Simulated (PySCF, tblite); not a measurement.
# C4H7NSeSi: geometry, infrared bands and NMR shifts

Wanted: the infrared bands and NMR shifts of C4H7NSeSi (`[SiH3]Cc1c[se]cn1`), by calculation.

Computed with tblite 0.8.0 and PySCF 2.14.0, with density-fitted response routines of our own, on a single molecule in the gas phase. Atoms are numbered from 0 throughout.

## Step 1: The starting structure

14 atoms, charge 0, multiplicity 1; geometry from: force field or distance geometry start.

Bonds of the start (Å): Si0–C1 1.85, C1–C2 1.53, C2–C3 1.38, C3–Se4 1.93, Se4–C5 1.82, C5–N6 1.30, N6–C2 1.30, Si0–H7 1.49, Si0–H8 1.45, Si0–H9 1.48, C1–H10 1.12, C1–H11 1.09, C3–H12 1.07, C5–H13 1.09.

## Step 2: Geometry optimisation with GFN2-xTB

The job: settings as JSON, then the geometry in Å.

```
{"job": {"kind": "relax", "xc": "GFN2-xTB", "basis": "xTB"}, "charge": 0, "multiplicity": 1}
Si    -2.108100     0.271100     0.297100
C     -0.779800    -0.920100    -0.191200
C      0.599400    -0.269500    -0.159800
C      1.089000     0.350100    -1.290300
Se     2.818200     1.018400    -0.770600
C      2.511100     0.328500     0.883000
N      1.348000    -0.242700     0.900400
H     -2.324800     0.258700     1.771600
H     -1.832500     1.650100    -0.061300
H     -3.384100    -0.187400    -0.302000
H     -0.782600    -1.718600     0.593900
H     -0.955300    -1.349700    -1.173100
H      0.589200     0.416500    -2.232200
H      3.211500     0.394000     1.712300
```

The run is started by

```
OMP_NUM_THREADS=1 python probes_run.py task.json out
```

The driver reads the jobs from task.json and runs them one after another.

What it wrote:

```text
step      E/eV     max force
  0    -542.01525    3.718
  1    -542.31628    1.276
  2    -542.39939    0.782
  3    -542.44992    0.496
  4    -542.46667    0.318
  5    -542.47958    0.274
  6    -542.48495    0.153
  7    -542.48744    0.144
  8    -542.48913    0.117
  9    -542.49092    0.132
 10    -542.49228    0.109
 11    -542.49335    0.092
 12    -542.49404    0.065
 13    -542.49449    0.047
 14    -542.49484    0.046
 15    -542.49519    0.049
 16    -542.49555    0.052
 17    -542.49587    0.044
 18    -542.49614    0.048
 19    -542.49642    0.047
 20    -542.49674    0.058
 21    -542.49713    0.075
 22    -542.49762    0.073
 23    -542.49822    0.079
 24    -542.49893    0.075
 25    -542.49964    0.062
 26    -542.50025    0.058
 27    -542.50079    0.064
 28    -542.50148    0.071
 29    -542.50249    0.088
 30    -542.50387    0.099
 31    -542.50535    0.109
 32    -542.50676    0.107
 33    -542.50808    0.079
 34    -542.50948    0.092
 35    -542.51099    0.090
 36    -542.51238    0.101
 37    -542.51363    0.101
 38    -542.51481    0.080
 39    -542.51590    0.077
 40    -542.51662    0.103
 41    -542.51746    0.073
 42    -542.51813    0.052
 43    -542.51874    0.072
 44    -542.51912    0.052
 45    -542.51936    0.041
 46    -542.51958    0.042
 47    -542.51992    0.060
 48    -542.52046    0.086
 49    -542.52110    0.083
 50    -542.52166    0.061
 51    -542.52216    0.064
 52    -542.52271    0.094
 53    -542.52338    0.118
 54    -542.52408    0.089
 55    -542.52465    0.051
 56    -542.52496    0.055
 57    -542.52529    0.067
 58    -542.52574    0.071
 59    -542.52613    0.051
 60    -542.52644    0.048
 61    -542.52672    0.050
 62    -542.52707    0.066
 63    -542.52745    0.057
 64    -542.52777    0.056
 65    -542.52798    0.036
 66    -542.52816    0.041
 67    -542.52835    0.043
 68    -542.52856    0.041
 69    -542.52874    0.044
 70    -542.52886    0.032
 71    -542.52892    0.020
 72    -542.52896    0.016
 73    -542.52900    0.016
 74    -542.52906    0.023
 75    -542.52911    0.026
 76    -542.52915    0.015
 77    -542.52917    0.006
```

The steps of the relaxation: (not every step is listed)

```csv
step,energy from step 0 (eV),largest force (eV/Å)
0,0.0000,3.7185
1,-0.3010,1.2764
2,-0.3841,0.7822
3,-0.4347,0.4963
4,-0.4514,0.3185
5,-0.4643,0.2739
6,-0.4697,0.1531
7,-0.4722,0.1443
8,-0.4739,0.1165
14,-0.4796,0.0460
20,-0.4815,0.0583
26,-0.4850,0.0581
32,-0.4915,0.1069
38,-0.4996,0.0796
44,-0.5039,0.0522
50,-0.5064,0.0605
56,-0.5097,0.0551
62,-0.5118,0.0663
68,-0.5133,0.0406
72,-0.5137,0.0164
73,-0.5137,0.0164
74,-0.5138,0.0233
75,-0.5139,0.0264
76,-0.5139,0.0148
77,-0.5139,0.0064
```

Distances of close pairs at the start and the end, largest changes first:

| bond | before (Å) | after (Å) | change (Å) |
| --- | --- | --- | --- |
| C3–Se4 | 1.925 | 1.857 | -0.068 |
| Se4–C5 | 1.818 | 1.883 | +0.065 |
| Si0–C1 | 1.850 | 1.913 | +0.064 |
| C2–N6 | 1.298 | 1.361 | +0.062 |
| C1–C2 | 1.525 | 1.482 | -0.044 |
| Si0–H7 | 1.490 | 1.459 | -0.031 |
| C1–H10 | 1.120 | 1.090 | -0.030 |
| C5–N6 | 1.296 | 1.275 | -0.021 |

The next job starts from the end point, and lists it.

## Step 3: Harmonic vibrations with GFN2-xTB

The job: settings as JSON, then the geometry in Å.

```
{"job": {"kind": "ir", "xc": "GFN2-xTB", "basis": "xTB"}, "charge": 0, "multiplicity": 1}
Si    -2.100308     0.282527     0.417736
C     -0.789704    -0.896333    -0.326331
C      0.557716    -0.286272    -0.237892
C      1.238643     0.286641    -1.272483
Se     2.866786     0.984341    -0.715292
C      2.312646     0.332789     0.962368
N      1.173432    -0.240529     0.974508
H     -1.761448     0.575419     1.806669
H     -2.115617     1.513300    -0.376680
H     -3.398955    -0.387267     0.324846
H     -0.790696    -1.829618     0.236049
H     -1.025465    -1.124965    -1.364815
H      0.912271     0.349093    -2.294432
H      2.920020     0.440400     1.843581
```

What it wrote:

```text
mode    cm-1     km/mol
  1      35.6      0.40
  2      87.9      0.11
  3     104.1      0.08
  4     241.0      3.74
  5     290.5      3.96
  6     398.6      1.01
  7     417.6      2.13
  8     504.3     28.71
  9     518.3     14.38
 10     577.7     26.01
 11     623.4     18.89
 12     718.0      6.31
 13     722.4      4.27
 14     748.2     31.02
 15     756.6      3.05
 16     765.2     51.85
 17     769.0     28.30
 18     781.1    276.89
 19     785.3    393.01
 20     799.9    147.97
 21     962.8     37.75
 22    1063.4     11.33
 23    1103.1     26.92
 24    1143.6     69.27
 25    1202.8     84.77
 26    1331.7     14.89
 27    1440.2      3.05
 28    1470.1     32.04
 29    1532.6    275.10
 30    2256.7    287.64
 31    2262.6    340.72
 32    2306.8    229.27
 33    2992.5     19.97
 34    3001.2     25.84
 35    3102.7      8.98
 36    3121.2     16.13
```

Which atoms move in the most intense modes:

```csv
cm⁻¹,km/mol,atoms
781,276.9,"H7 40 %, H8 37 %, Si0 11 %"
785,393.0,"H8 37 %, H9 32 %, H7 20 %"
800,148.0,"C1 24 %, H11 20 %, H10 19 %, H9 12 %"
1203,84.8,"H11 37 %, H10 30 %, C1 28 %"
1533,275.1,"N6 35 %, C5 31 %, C2 19 %, C3 11 %"
2257,287.6,H8 96 %
2263,340.7,H9 96 %
2307,229.3,H7 97 %
```

## Step 4: Shielding tensors: PBE0/pcSseg-1

Same as in step 3 but for these lines:

```diff
@@ -1,2 +1,2 @@
-{"job": {"kind": "ir", "xc": "GFN2-xTB", "basis": "xTB"}, "charge": 0, "multiplicity": 1}
+{"job": {"kind": "nmr", "xc": "PBE0", "basis": "pcSseg-1"}, "charge": 0, "multiplicity": 1}
 Si    -2.100308     0.282527     0.417736
```

Level: GIAO PBE0/pcSseg-1 NMR shielding, non-relativistic, gas phase.

What it wrote:

```text
coarse grid: 56888 points
cycle   1  E = -2901.4149818678  dE =  3.039e-02  |g| = 7.773e-01  |ddm| = 3.762e+00
cycle   2  E = -2901.3344720395  dE =  8.051e-02  |g| = 8.259e-01  |ddm| = 1.080e+00
cycle   3  E = -2901.4359637683  dE = -1.015e-01  |g| = 3.359e-01  |ddm| = 1.041e+00
cycle   4  E = -2901.4641887378  dE = -2.822e-02  |g| = 7.203e-02  |ddm| = 3.713e-01
cycle   5  E = -2901.4651220973  dE = -9.334e-04  |g| = 2.504e-02  |ddm| = 7.642e-02
cycle   6  E = -2901.4652708165  dE = -1.487e-04  |g| = 9.387e-03  |ddm| = 3.099e-02
cycle   7  E = -2901.4652928951  dE = -2.208e-05  |g| = 2.425e-03  |ddm| = 1.123e-02
cycle   8  E = -2901.4652945389  dE = -1.644e-06  |g| = 7.603e-04  |ddm| = 3.055e-03
final grid: 118432 points
cycle   9  E = -2901.4653245348  dE =  1.825e-07  |g| = 1.162e-03  |ddm| = 2.412e-03
cycle  10  E = -2901.4653238457  dE =  6.891e-07  |g| = 1.966e-03  |ddm| = 2.963e-03
cycle  11  E = -2901.4653248868  dE = -1.041e-06  |g| = 2.262e-04  |ddm| = 1.997e-03
cycle  12  E = -2901.4653248997  dE = -1.289e-08  |g| = 2.839e-05  |ddm| = 2.328e-04
cycle  13  E = -2901.4653248998  dE = -1.633e-10  |g| = 4.506e-06  |ddm| = 2.809e-05
converged SCF energy = -2901.4653248998

GIAO shielding tensors (ppm)
atom      isotropic    diamagn.    paramagn.     s11        s22        s33       span
  0 Si     415.405     878.920    -463.515    378.537    405.779    461.900     83.363
  1 C      168.141     248.632     -80.491    152.927    158.269    193.228     40.301
  2 C       27.235     256.069    -228.835    -52.296     34.495     99.506    151.803
  3 C       60.559     254.380    -193.822    -20.234     72.390    129.520    149.754
  4 Se    1035.756    2999.927   -1964.171    509.284   1296.285   1301.699    792.414
  5 C       19.583     253.867    -234.284    -64.453     21.835    101.367    165.819
  6 N     -107.087     328.887    -435.975   -416.478   -112.172    207.388    623.867
  7 H       27.541      28.646      -1.105     23.415     27.008     32.199      8.783
  8 H       27.984      28.952      -0.968     24.319     27.147     32.487      8.168
  9 H       27.598      28.277      -0.679     24.526     24.759     33.508      8.982
 10 H       28.789      29.584      -0.795     24.744     26.900     34.723      9.978
 11 H       29.262      30.675      -1.413     24.158     29.224     34.404     10.246
 12 H       24.686      32.444      -7.758     21.034     24.407     28.617      7.583
 13 H       22.735      29.702      -6.967     19.218     20.502     28.484      9.266
```

Wall time 69 s (1 thread of Arm Neoverse N1, shared host); peak memory 0.77 GiB.

The references, computed at this level on geometries of the same kind, shield at (ppm): 1H TMS 31.72, 13C TMS 186.9, 29Si TMS 349.2, 15N NH3 267.7, 77Se Me2Se 1758. Their shielding less the atom's gives the shift. The references are single molecules in the gas phase, so shifts against H2O, NH3, PH3, H3PO4 or CFCl3 are not on the usual liquid scales and can be off by tens of ppm. Atoms listed in one row are averaged.

| atoms | environment | σ (ppm) | δ (ppm) |
| --- | --- | --- | --- |
| C5 | aromatic CH next to a ring nitrogen | 19.6 | 167.3 |
| C2 | substituted aromatic carbon next to a ring nitrogen | 27.2 | 159.7 |
| C3 | aromatic CH next to the ring selenium | 60.6 | 126.4 |
| C1 | sp3 CH2 bonded to Si, on an aromatic ring | 168.1 | 18.8 |
| H13 | hydrogen on an aromatic CH next to a ring nitrogen | 22.73 | 8.98 |
| H12 | hydrogen on an aromatic CH next to the ring selenium | 24.69 | 7.03 |
| H7, H8, H9 | hydrogen on a silicon bonded to C | 27.71 | 4.01 |
| H10, H11 | hydrogen on an sp3 CH2 bonded to Si, on an aromatic ring | 29.03 | 2.69 |
| Si0 | silicon bonded to C, 3 H | 415.4 | -66.2 |
| Se4 | selenium bonded to 2 C, in a 5-membered ring | 1036 | 723 |
| N6 | pyridine-type nitrogen of an azole | -107.1 | 374.8 |

Charges from the same density, by scheme (e):

```csv
atoms,Mulliken,IAO,Hirshfeld,ESP fit
Si0,0.52,0.62,0.32,0.52
C1,-0.39,-0.54,-0.16,-0.54
C2,0.05,0.10,0.03,0.44
C3,-0.27,-0.39,-0.12,-0.47
Se4,0.14,0.33,0.13,0.09
C5,0.03,-0.17,-0.02,-0.02
N6,-0.38,-0.27,-0.16,-0.43
```

Mayer bond orders: Si0–C1 0.89, C1–C2 1.04, C2–C3 1.50, C3–Se4 1.23, Se4–C5 1.15, C5–N6 1.71, N6–C2 1.24.

Ring of atoms C2, C3, Se4, C5, N6: NICS(0) -12.1, NICS(1) -11.4, NICS(1)zz -25.4 ppm (means of both faces).

The fields below are evaluated on a grid from the run's orbitals.

Frontier orbitals at PBE0/pcSseg-1, with the share of their density that lies nearest to each atom:

| orbital | energy (eV) | lies on |
| --- | --- | --- |
| HOMO | -6.75 | Se4 22 %; C2, C3 about 21 % each; C5 15 % |
| LUMO | -0.95 | C5 26 %; Se4 21 %; C3 18 % |

ELF in a plane through or near 5 of the atoms.

Ten even steps from '0' (0.00) to '9' (1.00):
```
0000000000000000000000000000
0000000000000000000000000000
0000000000000000000000000000
0000000000000000466300000000
0000015620000004999930000000
0000079971011006999950000000
0000059974344105999941000000
0000004756755202884347862000
0000002656644101207449995000
0001345673025522418559997000
0013662323157632530069995000
0025873627568621232124530000
0016884258226300000000000000
0003687535799600000000000000
0001344213999910000000000000
0000000001899910000000000000
0000000000599500000000000000
0000000000000000000000000000
0000000000000000000000000000
0000000000000000000000000000
```
The map spans 12.0 Å across and 9.7 Å up, centred on the molecule. Atoms in the plane (x, y in Å): Si0 (2.1, 0.5), C3 (-1.3, -1.3), Se4 (-3.0, -0.7), H7 (1.7, 1.9), H12 (-0.9, -2.3).

log10 of the density (e/Å³) in the same plane.

Ten even steps from ' ' (-4.0) to '@' (1.7):
```
                                                        
                                                        
                              ............              
          ..::::::::..........::--------::..            
        ..::--==----::::::::::--========--::..          
      ..::==++++++========----==++****++==--::....      
      ..--==++****++++++========**####**++==--::::..    
    ..::--==++**##******++====++********++++==--::..    
    ..::--==++**##******++++==++++**@@##****++==--::..  
....::--==++**####**++******++++**##@@%%****++==--::..  
....--==++**##%%##**********++++**********++++==--::..  
..::--==++**%%@@##########**++++++++++++======--::..    
....--==++**########%%@@##**++==========----::::..      
....::--==++++**++**######++==--------::::::....        
    ..::--========++**####++==----::::......            
      ..::::------==++++++==--::......                  
        ......::::----====--::..                        
                  ..::::::..                            
                                                        
                                                        
```
The map spans 12.0 Å across and 9.7 Å up, centred on the molecule. Atoms in the plane (x, y in Å): Si0 (2.1, 0.5), C3 (-1.3, -1.3), Se4 (-3.0, -0.7), H7 (1.7, 1.9), H12 (-0.9, -2.3).

On the surface of density 0.002 e/bohr³ the electrostatic potential runs from -1.44 V near N6 to 1.20 V near H13.

## Step 5: What came out

```
                                                              quantity                          value
                             strongest single infrared mode (GFN2-xTB)           785 cm⁻¹, 393 km/mol
                                          zero-point energy (GFN2-xTB)                  58.5 kcal/mol
                                13C shifts against TMS (PBE0/pcSseg-1)  167.3, 159.7, 126.4, 18.8 ppm
1H shifts against TMS (PBE0/pcSseg-1, means over atoms taken as alike)     8.98, 7.03, 4.01, 2.69 ppm
                               29Si shifts against TMS (PBE0/pcSseg-1)                      -66.2 ppm
                             77Se shifts against Me2Se (PBE0/pcSseg-1)                        723 ppm
                                15N shifts against NH3 (PBE0/pcSseg-1)                      374.8 ppm
                                 surface potential, least and greatest             -1.44 V and 1.20 V
```

What this shows: Relaxing lowered the energy by 0.514 eV in 77 steps; the close pair that moved most is C3–Se4, from 1.925 to 1.857 Å. All 36 modes are real, so the xTB geometry is a minimum. The strongest single mode, at 785 cm⁻¹, is carried by H8, H9, H7. GFN2-xTB is a fitted tight-binding method: band positions and strengths are rough. Its intensities can rank the bands wrongly. At PBE0/pcSseg-1: Shielding is most anisotropic at Se4 (span 792 ppm, paramagnetic term -1964 ppm). NICS(1)zz of -25 ppm above the planar ring from C2 marks a diatropic (aromatic) ring current. At PBE0/pcSseg-1, counted by nearest atom on the grid, the HOMO lies on Se4 22 %; C2, C3 about 21 % each, the LUMO on C5 26 %; Se4 21 %. Spin-orbit coupling is left out, which matters for shieldings and couplings at and beside the heavy atoms.
